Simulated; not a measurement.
**CuOsS2 (NaFeO2 type): one cell, many starting occupations (series 2)**

DFT+U has many self-consistent solutions. How far apart do the states of CuOsS2 (NaFeO2 type) lie when only the starting occupations change? Cell and atoms stay fixed. The cell was built by placing the elements on the sites of a structure type; the runs don't test whether it is the stable form.

Method: DFT PBE+U (U_eff = 6 eV on Os d), plane waves, PAW, no spin–orbit coupling unless a run says so.

## Step 1: Starting point

It takes space group R-3m (No. 166, trigonal). The conventional cell has a = 3.576 Å, b = 3.576 Å, c = 19.475 Å, α = 90.00°, β = 90.00°, γ = 120.00°. Cu (site symmetry -3m) has 6 S at 2.84 Å in its first shell of neighbours. Around Os (site symmetry -3m) lie 6 S at 2.44 Å. S (site symmetry 3m) has 3 Os at 2.44 Å and 3 Cu at 2.84 Å in its first shell of neighbours.

Structure file:

```
CELL_PARAMETERS angstrom
1.78817 1.03240 6.49175
-1.78817 1.03240 6.49175
0.00000 -2.06480 6.49175
ATOMIC_POSITIONS crystal
Cu 0.50000 0.50000 0.50000
Os 0.00000 0.00000 0.00000
S 0.26670 0.26670 0.26670
S 0.73330 0.73330 0.73330
```

Magnetic order typed: ferromagnetic.

The runs: from atoms, default search; random orbitals: single harmonics, second filling; random orbitals: fully mixed, one electron fewer; random orbitals: drawn by pairs, first filling.

An earlier series on this cell reached its lowest free state from «from atoms, symmetry kept, no search», perhaps among other starts.

## Step 2: From atoms, default search

input.yaml reads:

```yaml
crystal:
  lattice:
    - [1.78817243, 1.03240184, 6.49174829]
    - [-1.78817243, 1.03240184, 6.49174829]
    - [0.0, -2.06480367, 6.49174829]
  atoms:
    - { symbol: Cu, position: [0.5, 0.5, 0.5] }
    - { symbol: Os, position: [0.0, 0.0, 0.0], spin: 5.0 }
    - { symbol: S, position: [0.2667, 0.2667, 0.2667] }
    - { symbol: S, position: [0.7333, 0.7333, 0.7333] }
basis:
  ecutwfc: 420
  ecutrho_ratio: 4
kpoints:
  mp_grid: { grid: [6, 6, 6] }
hamiltonian:
  xc: pbe
  hubbard: { sites: [{ site: 1, l: d, u_eff: 6.0 }] }
scf:
  occupations: { method: gaussian, width: 0.05 }
output:
  forces: true
  stress: true
  eigenvalues: true
  populations: true
  hubbard: { sites: [{ site: 1, l: d }] }
  write_density: true
  write_potential: true
  elf: true
  volumetric_format: npy
magnetization:
  spin_polarized: true
```

The run is started by

```sh
$ dft run input.yaml --threads 2 --pin off --max-ram 3072MiB --backend cpu --events-out ev --progress --plain --runs-dir out
```

Standard output:

```text
Warning: where an SCF of this run starts from atoms to list the orders of its open shells, Os (site 1, from 0) starts with 4.00 μB on its 5d shell, in the place of the 5.00 μB that the deck gives it: its open shells can hold no more by Hund's first rule. To start from spheres of the given moment, type scf.initial_density.shell_occupations: []
Warning: RAYON_NUM_THREADS=2 ignored (pool sized by the plan → 2); use --threads N
basis.fft_grid_basis auto: the FFT boxes are laid along the combinations [[1, -1, 0], [0, 1, 0], [0, -1, 1]] of the cell's own vectors, 3.576, 6.812 and 3.576 Å long. The dense box has 24×48×24 points. Along the cell's own vectors, as sized, it would have 48×48×48, 4.00 times as many. Of the 12 symmetry operations that the crystal satisfies within crystal.symmetry.tolerance (time reversal apart; of a slab, those that keep its plane) the dense box along the cell's own vectors carries 12, and the one as laid loses 8 of those. basis.fft_grid_basis: typed keeps the cell's own vectors: state it where this run's energies or levels are differenced outside the engine with another run's, or held beside a run that keeps those vectors. Those combinations have planes normal to reciprocal vector 3, as the cell's own vectors have. Each planar average written beside output.write_density, output.write_potential has a row for each plane of the box: 24. The volumetric files lie along those combinations, not along the cell's own vectors: a cube or XSF file states them, and fields.json those of NumPy files.
Cu: projections on atomic orbitals take those of the free atom [Ne] 3s2 3p6 3d10 4s1, of charge +0.00 (hamiltonian.pseudopotentials.projection_atoms); the dataset's partial waves leave at most 2.0e-6 of an orbital's norm unspanned inside its sphere
Os: projections on atomic orbitals take those of the free atom [Kr 4d10 4f14] 5s2 5p6 5d6 6s2, of charge +0.00 (hamiltonian.pseudopotentials.projection_atoms); the dataset's partial waves leave at most 7.8e-5 of an orbital's norm unspanned inside its sphere
S: projections on atomic orbitals take those of the free atom [Ne] 3s2 3p4, of charge +0.00 (hamiltonian.pseudopotentials.projection_atoms); the dataset's partial waves leave at most 1.6e-7 of an orbital's norm unspanned inside its sphere
Engine: dft, x86_64-unknown-linux-gnu
Pseudopotentials: kind: paw
Pseudopotential: Cu, paw, valence charge 19, recommended cutoff 420 eV (normal), Cu.paw
Pseudopotential: Os, paw, valence charge 16, recommended cutoff 420 eV (normal), Os.paw
Pseudopotential: S, paw, valence charge 6, recommended cutoff 420 eV (normal), S.paw
Functional definition: PBE
  parameter kappa = 0.804
  parameter beta = 0.06672455060314922
  exchange = pbe_x(kappa = kappa, mu = beta*pi^2/3)
  correlation = pbe_c(beta = beta)
Crystal: 4 atoms, lattice volume = 71.907 Å³
Basis set: ecut = 420 eV, 1401 PW (Γ), FFT grids on a1−a2, a2, −a2+a3, exchange–correlation on 48×96×48 points (8 copies of the dense FFT grid, shifted against one another)
Bands: 32, of which v1, the nominal top of the filled ones, is band 24 counted from 1 (23 counted from 0)
Symmetry: 12 space group operations
Space group: R-3m (ITA 166), of the structure as read, at distance tolerance 4.2e-5 Å
Magnetic group: BNS 166.97 (UNI 1327), of the structure as read, at distance tolerance 4.2e-5 Å
k-points: 32 of 216
Non-local potential: Cu, projectors of the file, l = 0: 3, l = 1: 2, l = 2: 3, l = 3: 1
Non-local potential: Os, projectors of the file, l = 0: 3, l = 1: 2, l = 2: 2, l = 3: 1
Non-local potential: S, projectors of the file, l = 0: 2, l = 1: 2, l = 2: 2
PAW form: soft (Blöchl's): semilocal exchange-correlation on the pseudo side does not see the compensation charge
PAW one-centre angular grid: Cu, 590 points (default); XC on 64 Gauss nodes
PAW one-centre angular grid: Os, 590 points (default); XC on 64 Gauss nodes
PAW one-centre angular grid: S, 110 points (default); XC on 64 Gauss nodes
Initial density: superposition of atomic densities (chi_scale 0.1, normalization cell, long waves kept (reshape's long-wave potential 0.25 eV rms))
Starting moments: Σ|m| = 5 μB on 1 of 4 sites
Initial wavefunctions: pseudopotential atomic-orbital guess
Functional: x = pbe(κ = 0.804, μ = 0.2195149727645171), c = pbe(β = 0.06672455060314922)
SCF iter   1: F=—  HF=-19806.177986 eV  |F-HF|=—  |Δ(HF+E_count)|=         —  Δρ=8.30e-2 (↑8.30e-2 ↓5.91e-2)  dr2=9.71e0  dr2_m=2.75e0  M=4.091 μB ∫|m|=4.216 μB  β_m=0.30  ethr=3.10e-3  ⟨swp⟩=5.8  Hψ=8173  notcnv=0  defer=1
preconditioner: auto → Kerker (q_TF=auto, 2.542 Å⁻¹)  [metal: Δε(μ)=0.033 eV  Ē_g=9.987 eV  σ=0.050 eV  W_gap=0.36  n_scr=22 (ndim 8)  ℏωp=24.4 eV  f_vac=0.000  D(μ)=3.24/eV (n_scr^D=28)]
spin=Collinear: Kerker preconditioning applied to the charge; magnetization (m = ρ↑ − ρ↓) channel mixes plain (no charge-response kernel on spin).
SCF iter   2: F=—  HF=-19805.578790 eV  |F-HF|=—  |Δ(HF+E_count)|=   5.99e-1  Δρ=5.61e-2 (↑5.61e-2 ↓4.31e-2)  dr2=4.08e0  dr2_m=1.40e0  M=3.973 μB ∫|m|=4.097 μB  β_m=0.30  ethr=3.10e-3  ⟨swp⟩=3.0  Hψ=3863  notcnv=0  defer=154
SCF iter   3: F=—  HF=-19805.294450 eV  |F-HF|=—  |Δ(HF+E_count)|=   2.84e-1  Δρ=4.07e-2 (↑3.21e-2 ↓4.07e-2)  dr2=2.38e-1  dr2_m=8.46e-1  M=3.611 μB ∫|m|=3.720 μB  β_m=0.30  ethr=3.10e-3  ⟨swp⟩=2.7  Hψ=3570  notcnv=0  defer=152
SCF iter   4: F=—  HF=-19805.611369 eV  |F-HF|=—  |Δ(HF+E_count)|=   3.17e-1  Δρ=3.27e-2 (↑2.51e-2 ↓3.27e-2)  dr2=1.67e-1  dr2_m=5.28e-1  M=3.417 μB ∫|m|=3.561 μB  β_m=0.30  ethr=5.06e-4  ⟨swp⟩=1.7  Hψ=2686  notcnv=0  defer=153
SCF iter   5: F=—  HF=-19805.880964 eV  |F-HF|=—  |Δ(HF+E_count)|=   2.70e-1  Δρ=2.73e-2 (↑2.73e-2 ↓1.68e-2)  dr2=3.97e-1  dr2_m=3.02e-1  M=3.404 μB ∫|m|=3.561 μB  β_m=0.30  ethr=3.56e-4  ⟨swp⟩=3.0  Hψ=3764  notcnv=0  defer=165
SCF iter   6: F=—  HF=-19805.967323 eV  |F-HF|=—  |Δ(HF+E_count)|=   8.64e-2  Δρ=2.18e-2 (↑1.78e-2 ↓2.18e-2)  dr2=1.33e-1  dr2_m=2.45e-1  M=3.090 μB ∫|m|=3.302 μB  β_m=0.30  ethr=3.56e-4  ⟨swp⟩=2.8  Hψ=3826  notcnv=0  defer=177
SCF iter   7: F=—  HF=-19806.133776 eV  |F-HF|=—  |Δ(HF+E_count)|=   1.66e-1  Δρ=2.14e-2 (↑1.47e-2 ↓2.14e-2)  dr2=1.86e-1  dr2_m=2.04e-1  M=2.841 μB ∫|m|=3.098 μB  β_m=0.30  ethr=2.84e-4  ⟨swp⟩=1.7  Hψ=2179  notcnv=0  defer=176
SCF iter   8: F=—  HF=-19806.296862 eV  |F-HF|=—  |Δ(HF+E_count)|=   1.63e-1  Δρ=2.07e-2 (↑1.49e-2 ↓2.07e-2)  dr2=1.14e-1  dr2_m=1.99e-1  M=2.510 μB ∫|m|=2.895 μB  β_m=0.30  ethr=2.84e-4  ⟨swp⟩=2.1  Hψ=2727  notcnv=0  defer=180
SCF iter   9: F=—  HF=-19806.557146 eV  |F-HF|=—  |Δ(HF+E_count)|=   2.60e-1  Δρ=2.27e-2 (↑1.17e-2 ↓2.27e-2)  dr2=4.18e-1  dr2_m=1.68e-1  M=2.333 μB ∫|m|=2.739 μB  β_m=0.30  ethr=2.43e-4  ⟨swp⟩=1.5  Hψ=2432  notcnv=0  defer=180
SCF iter  10: F=—  HF=-19806.885878 eV  |F-HF|=—  |Δ(HF+E_count)|=   3.29e-1  Δρ=3.37e-2 (↑1.50e-2 ↓3.37e-2)  dr2=1.59e0  dr2_m=2.63e-1  M=1.784 μB ∫|m|=2.388 μB  β_m=0.30  ethr=2.43e-4  ⟨swp⟩=1.5  Hψ=2336  notcnv=0  defer=177
[... 6 lines left out ...]
spin-set hold released at iteration 15 (site moments contracting): the magnetisation degrees of freedom join the quasi-Newton model from the next iteration; the mixer history was flushed
[... 14 lines left out ...]
SCF 1 converged in 27 iterations: F = -19808.296859 eV  dr2 = 1.46e-10
Symmetry: 1 space group operations
k-points: 112 of 216 (time reversal used)
[... 1 line left out ...]
preconditioner: auto → Kerker (q_TF=auto, 2.542 Å⁻¹)  [metal: Δε(μ)=0.026 eV  Ē_g=9.956 eV  σ=0.050 eV  W_gap=0.28  n_scr=22 (ndim 8)  ℏωp=24.4 eV  f_vac=0.000  D(μ)=2.75/eV (n_scr^D=28)]
spin=Collinear: Kerker preconditioning applied to the charge; magnetization (m = ρ↑ − ρ↓) channel mixes plain (no charge-response kernel on spin).
[... 15 lines left out ...]
SCF iter  16: F=—  HF=-19808.296813 eV  |F-HF|=—  |Δ(HF+E_count)|=   1.77e-4  Δρ=1.88e-4 (↑5.94e-5 ↓1.88e-4)  dr2=2.63e-5  dr2_m=5.94e-6  M=1.000 μB ∫|m|=1.199 μB  β_m=0.99  ethr=1.63e-7  ⟨swp⟩=2.0  Hψ=10598  notcnv=0  defer=672
SCF iter  17: F=—  HF=-19808.296858 eV  |F-HF|=—  |Δ(HF+E_count)|=   4.49e-5  Δρ=5.08e-5 (↑2.85e-5 ↓5.08e-5)  dr2=4.28e-6  dr2_m=1.86e-7  M=1.000 μB ∫|m|=1.197 μB  β_m=1.00  ethr=5.60e-8  ⟨swp⟩=2.0  Hψ=10157  notcnv=0  defer=672
iter 18 did not close the SCF: its close was put off for a magnetic moment that had not settled (scf_convergence_deferred on its scf_iter line)
SCF iter  18: F=-19808.296859 eV  HF=-19808.296859 eV  |F-HF|=3.13e-8  |Δ(HF+E_count)|=   1.33e-6  Δρ=5.82e-6 (↑3.30e-6 ↓5.82e-6)  dr2=6.27e-8  dr2_m=3.70e-9  M=1.000 μB ∫|m|=1.196 μB  β_m=1.00  ethr=2.13e-10  ⟨swp⟩=12.3  Hψ=48778  notcnv=0
SCF iter  19: F=-19808.296859 eV  HF=-19808.296859 eV  |F-HF|=5.82e-10  |Δ(HF+E_count)|=   3.29e-8  Δρ=1.86e-6 (↑1.29e-6 ↓1.86e-6)  dr2=4.91e-9  dr2_m=5.00e-10  M=1.000 μB ∫|m|=1.196 μB  ethr=1.33e-10  ⟨swp⟩=5.1  Hψ=36416  notcnv=0
SCF 2 converged in 19 iterations: F = -19808.296859 eV  dr2 = 4.91e-9
an SCF from ferromagnetic starting moments (0.00, 5.00, 0.00, 0.00 Bohr magnetons, atom by atom) closed no lower than the state that the run had reached (+0.00 meV in free energy), which stands; the SCF set out from the atoms and, under a Hubbard term, can stand on another filling of the shells than the run's state, so that by this SCF it is not known whether that order lies lower
Symmetry: 4 space group operations
k-points: 68 of 216
Initial density: read from a saved state, or passed on in memory by an earlier SCF of this step, an earlier step, the calling program or the single point that the run made first
Starting moments: Σ|m| = 5 μB on 1 of 4 sites; this step starts from the density that it was given
iter 1 solved again at ethr=4.99e-12 eV; its pass at ethr=2.13e-6 eV (dr2=2.35e-9 eV) is discarded
SCF iter   1: F=—  HF=-19808.296859 eV  |F-HF|=—  |Δ(HF+E_count)|=         —  Δρ=4.63e-7 (↑4.63e-7 ↓3.67e-7)  dr2=1.46e-10  dr2_m=8.04e-11  M=1.000 μB ∫|m|=1.196 μB  ethr=4.99e-12  ⟨swp⟩=1.0  Hψ=44766  notcnv=0
preconditioner: auto → Resta (q_TF=auto, 2.542 Å⁻¹)  ε∞=7.6  [insulator: Δε(μ)=1.040 eV  Ē_g=9.509 eV  σ=0.050 eV  W_gap=1.00  n_scr=22 (ndim 8)  ℏωp=24.4 eV  f_vac=0.004  D(μ)=0.00/eV (n_scr^D=0)  ε∞_Penn≈7.6]
spin=Collinear: Resta preconditioning applied to the charge; magnetization (m = ρ↑ − ρ↓) channel mixes plain (no charge-response kernel on spin).
SCF iter   2: F=—  HF=-19808.295921 eV  |F-HF|=—  |Δ(HF+E_count)|=   9.37e-4  Δρ=5.88e-4 (↑5.88e-4 ↓4.79e-4)  dr2=7.17e-4  dr2_m=8.38e-6  M=1.000 μB ∫|m|=1.196 μB  ethr=2.13e-6  ⟨swp⟩=1.0  Hψ=17078  notcnv=0
SCF iter   3: F=—  HF=-19808.296859 eV  |F-HF|=—  |Δ(HF+E_count)|=   9.38e-4  Δρ=2.76e-5 (↑2.18e-5 ↓2.76e-5)  dr2=2.10e-6  dr2_m=3.31e-8  M=1.000 μB ∫|m|=1.196 μB  ethr=1.85e-6  ⟨swp⟩=1.0  Hψ=9517  notcnv=0
SCF iter   4: F=-19808.296859 eV  HF=-19808.296859 eV  |F-HF|=3.62e-9  |Δ(HF+E_count)|=   1.16e-7  Δρ=1.28e-6 (↑1.24e-6 ↓1.28e-6)  dr2=3.28e-9  dr2_m=2.43e-11  M=1.000 μB ∫|m|=1.196 μB  ethr=2.13e-10  ⟨swp⟩=1.0  Hψ=9252  notcnv=0
SCF 3 converged in 4 iterations: F = -19808.296859 eV  dr2 = 3.28e-9
an SCF along what the orbitals of the run's state read of its open shells (or to have them read: on a GPU, or by another smearing), with 8 of the crystal's symmetry operations given up (68 k-points in place of 32), reached no lower state that the run goes on to. This is no proof of a minimum
SCF converged after 27 iterations
an eigenvalue changed by more than its tolerance at an iteration that met the thresholds in force, so the SCF went on 1 time: the last check found none over its tolerance
Magnetization: 1.0000 μB (24.0000 up, 23.0000 down)
Absolute magnetization: 1.1990 μB (∫|ρ↑−ρ↓|, with the PAW one-centre terms)
Spin contamination: 0.0156 ħ² per cell (⟨S²⟩ above its minimum at these occupations)
Per-site moments (μB) at R_I (Å): [(0.0019120613242676772, 1.1710056810789637), (0.8022921855795712, 1.0059792312466624), (-0.029141551919545736, 1.0059792312466624), (-0.029141551919545625, 1.0059792312466624)]
Free energy (F): -19808.296859 eV
Harris-Foulkes:  -19808.296859 eV  (|F-HF|=2.51e-10)
Internal energy: -19808.296859 eV  (E = F + TS)
E sigma→0 (E₀):  -19808.296859 eV
Fermi energy:    10.881938 eV
--- Per-component energies (eV) ---
  E_band       = -696.723973
  E_kinetic    = 1079.195769
  E_local      = -6986.194493  (includes V_loc(G=0)·N_el)
  E_nonlocal   = 465.721740
  E_hartree    = 3016.602815
  E_xc         = -545.794951
  E_vxc        = -568.106873  (∫ρ·V_xc dr)
  E_hubbard    = 3.588541  (on-site DFT+U / exact-exchange correction)
  E_vhub       = -13.171498  (the Hubbard potential's part of the band-sum identity)
  E_paw        = -11894.900789  (= ΣΔE_a)
  E_vpaw       = -707.375092  (= ΣTr[D̂ρ^β])
  E_aug_tail   = 0.000221  (compensation charges beyond the density's cutoff)
  E_ewald      = -4946.515711
  E_smearing   = -0.000000  (= −TS)
  E_closure    = 0.000000  (closes the sum)
  Σ components = -19808.296859   (vs F -19808.296859, Δ=0.00e0)
--- Forces (eV/Å), atoms counted from 1 ---
  atom   1  Cu     0.00000000     0.00000000    -0.00000000
  atom   2  Os     0.00000000     0.00000000    -0.00000000
  atom   3  S      0.00000000    -0.00000000    -0.75907718
  atom   4  S      0.00000000     0.00000000     0.75907718
  max |Σ_I F_I| component: 1.31e-31 eV/Å
--- Stress (GPa, compression-positive) ---
       -1.321272       0.000000       0.000000
        0.000000      -1.321272      -0.000000
        0.000000      -0.000000      -5.970187
  P = ⅓ Tr σ = -2.8709 GPa (-28.709 kbar)
--- Band table (eV; the first three rows and the last of 64) ---
  k-point 0 ↑: bands = ["-100.2351", "-74.7945", "-57.6899", "-57.6514", "-57.6514", "-34.8664", "-34.0748", "-34.0748", "-3.7878", "-1.9650", "3.1229", "5.3264", "5.3264", "7.1549", "7.1549", "7.2447", "8.9403", "9.3578", "9.3578", "9.3839", "9.5001", "9.5001", "9.6603", "9.6603", "12.1766", "14.1418", "14.1418", "15.3564", "18.1036", "18.1036", "18.9184", "20.2623"]
  k-point 1 ↑: bands = ["-100.2351", "-74.7942", "-57.6899", "-57.6516", "-57.6515", "-34.8648", "-34.0866", "-34.0777", "-3.4595", "-1.9753", "3.5111", "4.9179", "5.6923", "6.5922", "6.7670", "7.2106", "8.5535", "9.1063", "9.2351", "9.3765", "9.4776", "9.4927", "10.0524", "10.0956", "12.2685", "13.7135", "13.7344", "16.3421", "17.7758", "19.0920", "19.1598", "19.5047"]
  k-point 2 ↑: bands = ["-100.2350", "-74.7939", "-57.6899", "-57.6521", "-57.6516", "-34.8617", "-34.1097", "-34.0834", "-2.6920", "-1.9794", "3.9234", "4.5840", "5.6341", "6.1212", "6.7810", "7.0744", "8.1023", "8.8746", "8.9003", "9.3001", "9.6199", "9.6307", "10.0084", "10.0741", "11.9914", "13.4279", "15.1133", "15.6287", "16.2251", "17.3422", "19.8179", "20.1575"]
  k-point 31 ↓: bands = ["-100.2424", "-74.3197", "-57.7045", "-57.6544", "-57.6544", "-33.9150", "-33.6289", "-33.6289", "-3.6497", "-2.2018", "5.7204", "5.8374", "5.8374", "6.6740", "7.5364", "7.5364", "8.8087", "8.8087", "9.3427", "9.4678", "9.4678", "10.2803", "10.2803", "13.0888", "14.0737", "14.2394", "14.2394", "16.0081", "16.1884", "19.1054", "19.1054", "20.9669"]
Occupation matrices written to <dir>
--- Löwdin populations: 4 sites ---
  site symbol       q [e]    m [muB]
     0     Cu     18.4785     0.0097
     1     Os     15.4254     1.0770
     2      S      6.4299    -0.0482
     3      S      6.4299    -0.0482
  spilling = 0.005029 (of n_electrons = 47.000000)
--- Occupation matrices: 1 shell (run DFT+U table (all-electron-ortho-atomic); ε = 1.19e-3) ---
  Os1 d_5D: site group D3d (-3m)
  Os1 d_5D up     Tr n = 3.9171  λ = 0.493 0.493 0.974 0.974 0.983  [2× xz 0.32 (Eg 1.00) Eg(1.00) | 2× x2-y2 0.32 (T2g 1.00) Eg(1.00) | z2 1.00 (T2g 1.00) A1g(1.00)]
  Os1 d_5D dn     Tr n = 2.8658  λ = 0.086 0.422 0.422 0.968 0.968  [z2 1.00 (T2g 1.00) A1g(1.00) | 2× xz 0.30 (Eg 1.00) Eg(1.00) | 2× x2-y2 0.30 (T2g 1.00) Eg(1.00)]
  Tr n, λ and their labels are of the run-group-symmetrised matrices; stabiliser: 12 of 24 elements of G0×{1,Θ} (closed), max defect 1.7e-15 at τ = 2.5e-4
```

Run time: 51 s. Hardware: 2 threads of Intel Xeon Platinum 8488C (Sapphire Rapids), shared host; peak memory 1.1 GiB.

End state: a gap on the mesh of 1.04 eV, pressure -2.9 GPa, moments in spheres Os 0.80 μB, largest force component 0.76 eV/Å, 12 symmetry operations imposed.

How the shells are filled (orbitals counted by the eigenvalues of the occupation matrices):

```tsv
shell	channel	electrons	over 0.8	0.2 to 0.8	under 0.2
Os 5d (atom 2)	up	3.92	3	2	0
Os 5d (atom 2)	down	2.87	2	2	1
```

Axes a, b and c in the maps are those of this run's conventional cell (a, b, c = 3.576, 3.576, 19.475 Å).

Density in a lattice plane of the grid's cell (edges 3.58 and 19.48 Å, at 0.000 of the third edge), which holds Cu and Os and S.

Values in e/Å³, 12 rows by 6 columns:
```
 0.09  0.12  0.24  0.36  0.24  0.12
 0.05  0.06  0.13  0.24  0.12  0.06
 0.73  1.01  0.24  0.09  0.24  1.01
 0.21  0.22  0.38  0.66  0.38  0.22
 0.06  0.09  0.24  0.41  0.24  0.09
64.38  4.20  0.12  0.07  0.12  4.20
 0.06  0.09  0.24  0.41  0.24  0.09
 0.21  0.22  0.38  0.66  0.38  0.22
 0.73  1.01  0.24  0.09  0.24  1.01
 0.05  0.06  0.12  0.24  0.13  0.06
 0.09  0.12  0.24  0.36  0.24  0.12
 7.75  4.62  0.38  0.17  0.38  4.62
```
Columns run along the first of these edges and rows up along the second, over one cell in 6 and 12 even steps from the bottom left corner. Atoms in the plane (fractional): Cu at (0.00, 0.50), Os at (0.00, 0.00), S at (0.00, 0.27), S at (1.00, 0.73).

ELF in the same plane.

Values, 12 rows by 6 columns:
```
0.10 0.17 0.55 0.68 0.55 0.17
0.10 0.08 0.10 0.12 0.10 0.08
0.31 0.81 0.55 0.08 0.55 0.81
0.31 0.23 0.21 0.29 0.21 0.23
0.04 0.10 0.55 0.77 0.55 0.09
0.91 0.27 0.10 0.07 0.10 0.27
0.04 0.09 0.55 0.77 0.55 0.10
0.31 0.23 0.21 0.29 0.21 0.23
0.31 0.81 0.55 0.08 0.55 0.81
0.10 0.08 0.10 0.12 0.10 0.08
0.10 0.17 0.55 0.68 0.55 0.17
0.23 0.68 0.21 0.12 0.21 0.68
```
Columns run along the first of these edges and rows up along the second, over one cell in 6 and 12 even steps from the bottom left corner. Atoms in the plane (fractional): Cu at (0.00, 0.50), Os at (0.00, 0.00), S at (0.00, 0.27), S at (1.00, 0.73).

Both are smooth fields of the valence electrons: close to the nuclei they are not physical.

Spin density (up less down) in a lattice plane of the grid's cell (edges 3.58 and 19.48 Å, at 0.000 of the third edge), which holds Cu and Os and S.

Ten even steps from '0' (-0.03 e/Å³) to '9' (0.41 e/Å³):
```
920002
000000
000000
000000
000000
000000
001110
000000
000000
000000
000000
000000
001110
000000
000000
000000
000000
000000
920002
571017
```
Columns run along the first of these edges and rows up along the second, over one cell in 6 and 20 even steps from the bottom left corner. Atoms in the plane (fractional): Cu at (0.00, 0.50), Os at (0.00, 0.00), S at (0.00, 0.27), S at (1.00, 0.73).

Maxima of ELF outside the ion cores: 0.90 beside S, off the lines to its neighbours, 0.9 Å from S; 0.89 on the S–Os line, 0.8 Å from S; 0.89 in the shell around S, 0.8 Å from S.

(Continued in part 2 of 3.)
